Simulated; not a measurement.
Debugging a rigid torsion scan of C2H4O2Si, SMILES O=C1OC1[SiH3] (unnamed code's Python interface).

Interactive session:
```pycon
>>> from dataclasses import dataclass
>>> import dft as az
>>> from ase import Atoms
>>> @dataclass(frozen=True)
... class RunConfig:
...     basis_set: str = "def2-SVP"
...     functional: str = "hf"
...     net_charge: int = -1
...     fmax: float = 0.02
...
>>> settings = RunConfig()
>>> atoms = Atoms(["O", "C", "O", "C", "Si", "H", "H", "H", "H"], positions=[
...     (1.7917, -1.8603, 0.0423),
...     (1.1952, -0.8958, -0.5033),
...     (0.7764, -0.3532, -1.6362),
...     (0.6943, 0.372, -0.2937),
...     (-1.0629, 0.3443, 0.4304),
...     (1.2685, 1.2145, -0.0859),
...     (-1.7955, 1.5535, 0.0155),
...     (-1.7992, -0.8337, 0.0427),
...     (-0.9802, 0.4125, 1.9711),
... ])
>>> # relax first, so that the scan starts from a minimum
>>> first = (
...     az.Crystal.molecule_from_ase(atoms).calculation()
...     .basis(gaussian=settings.basis_set)
...     .functional(settings.functional)
...     .charge(settings.net_charge)
...     .relax(force_tolerance=settings.fmax, max_steps=30)
... )
>>> atoms.positions = first.run(threads=1).report["positions_ang"]
>>> start = atoms.get_dihedral(1, 3, 4, 6)
>>> energies = {}
>>> for turn in range(0, 121, 15):
...     turned = atoms.copy()
...     turned.set_dihedral(1, 3, 4, 6, start + turn, indices=[4, 6, 7, 8])
...     calculation = (
...         az.Crystal.molecule_from_ase(turned).calculation()
...         .basis(gaussian=settings.basis_set)
...         .functional(settings.functional)
...         .charge(settings.net_charge)
...     )
...     energies[round((start + turn) % 360)] = calculation.run(threads=1).report["free_energy_ev"]
...
>>> floor = min(energies.values())
>>> print("dihedral C1-C3-Si4-H6 (deg)   E - E(min) (eV)")
dihedral C1-C3-Si4-H6 (deg)   E - E(min) (eV)
>>> for angle, e in sorted(energies.items()):
...     print(f"{angle:8d} {(e - floor):14.3f}  " + "#" * int(30 * (e - floor) / max(max(energies.values()) - floor, 1e-9)))
...
     227          0.000
     242          0.011  ####
     257          0.040  ##############
     272          0.071  #########################
     287          0.084  ##############################
     302          0.074  ##########################
     317          0.047  ################
     332          0.020  #######
     347          0.007  ##
```

The session ran to its end, but the result can't be trusted. Why?

The fault: the net charge is wrong for this system. The change:

```diff
--- before
+++ after
@@
     functional: str = "hf"
-    net_charge: int = -1
     fmax: float = 0.02
@@
     .functional(settings.functional)
-    .charge(settings.net_charge)
-    .relax(force_tolerance=settings.fmax, max_steps=30)
+    .relax(force_tolerance=settings.fmax, max_steps=80)
 )
@@
         .functional(settings.functional)
-        .charge(settings.net_charge)
     )
```

Interactive session:
```pycon
[earlier lines as before]
>>> @dataclass(frozen=True)
... class RunConfig:
...     basis_set: str = "def2-SVP"
...     functional: str = "hf"
...     fmax: float = 0.02
...
>>> settings = RunConfig()
>>> atoms = Atoms(["O", "C", "O", "C", "Si", "H", "H", "H", "H"], positions=[
...     (1.7917, -1.8603, 0.0423),
...     (1.1952, -0.8958, -0.5033),
...     (0.7764, -0.3532, -1.6362),
...     (0.6943, 0.372, -0.2937),
...     (-1.0629, 0.3443, 0.4304),
...     (1.2685, 1.2145, -0.0859),
...     (-1.7955, 1.5535, 0.0155),
...     (-1.7992, -0.8337, 0.0427),
...     (-0.9802, 0.4125, 1.9711),
... ])
>>> # relax first, so that the scan starts from a minimum
>>> first = (
...     az.Crystal.molecule_from_ase(atoms).calculation()
...     .basis(gaussian=settings.basis_set)
...     .functional(settings.functional)
...     .relax(force_tolerance=settings.fmax, max_steps=80)
... )
>>> atoms.positions = first.run(threads=1).report["positions_ang"]
>>> start = atoms.get_dihedral(1, 3, 4, 6)
>>> energies = {}
>>> for turn in range(0, 121, 15):
...     turned = atoms.copy()
...     turned.set_dihedral(1, 3, 4, 6, start + turn, indices=[4, 6, 7, 8])
...     calculation = (
...         az.Crystal.molecule_from_ase(turned).calculation()
...         .basis(gaussian=settings.basis_set)
...         .functional(settings.functional)
...     )
...     energies[round((start + turn) % 360)] = calculation.run(threads=1).report["free_energy_ev"]
...
>>> floor = min(energies.values())
>>> print("dihedral C1-C3-Si4-H6 (deg)   E - E(min) (eV)")
dihedral C1-C3-Si4-H6 (deg)   E - E(min) (eV)
>>> for angle, e in sorted(energies.items()):
...     print(f"{angle:8d} {(e - floor):14.3f}  " + "#" * int(30 * (e - floor) / max(max(energies.values()) - floor, 1e-9)))
...
     227          0.000
     242          0.010  ####
     257          0.035  ##############
     272          0.061  #########################
     287          0.072  ##############################
     302          0.061  #########################
     317          0.036  ###############
     332          0.012  ####
     347          0.002
```

The scan is rigid and the energies are electronic, in a modest basis. With rigid groups the curve can differ much from the relaxed path, the start wasn't checked as a minimum of this torsion, and equivalent turns needn't return to the same energy. Wall time of the script: 29 s on 1 thread of Arm Neoverse V2, on a shared host, peak memory 0.25 GiB.
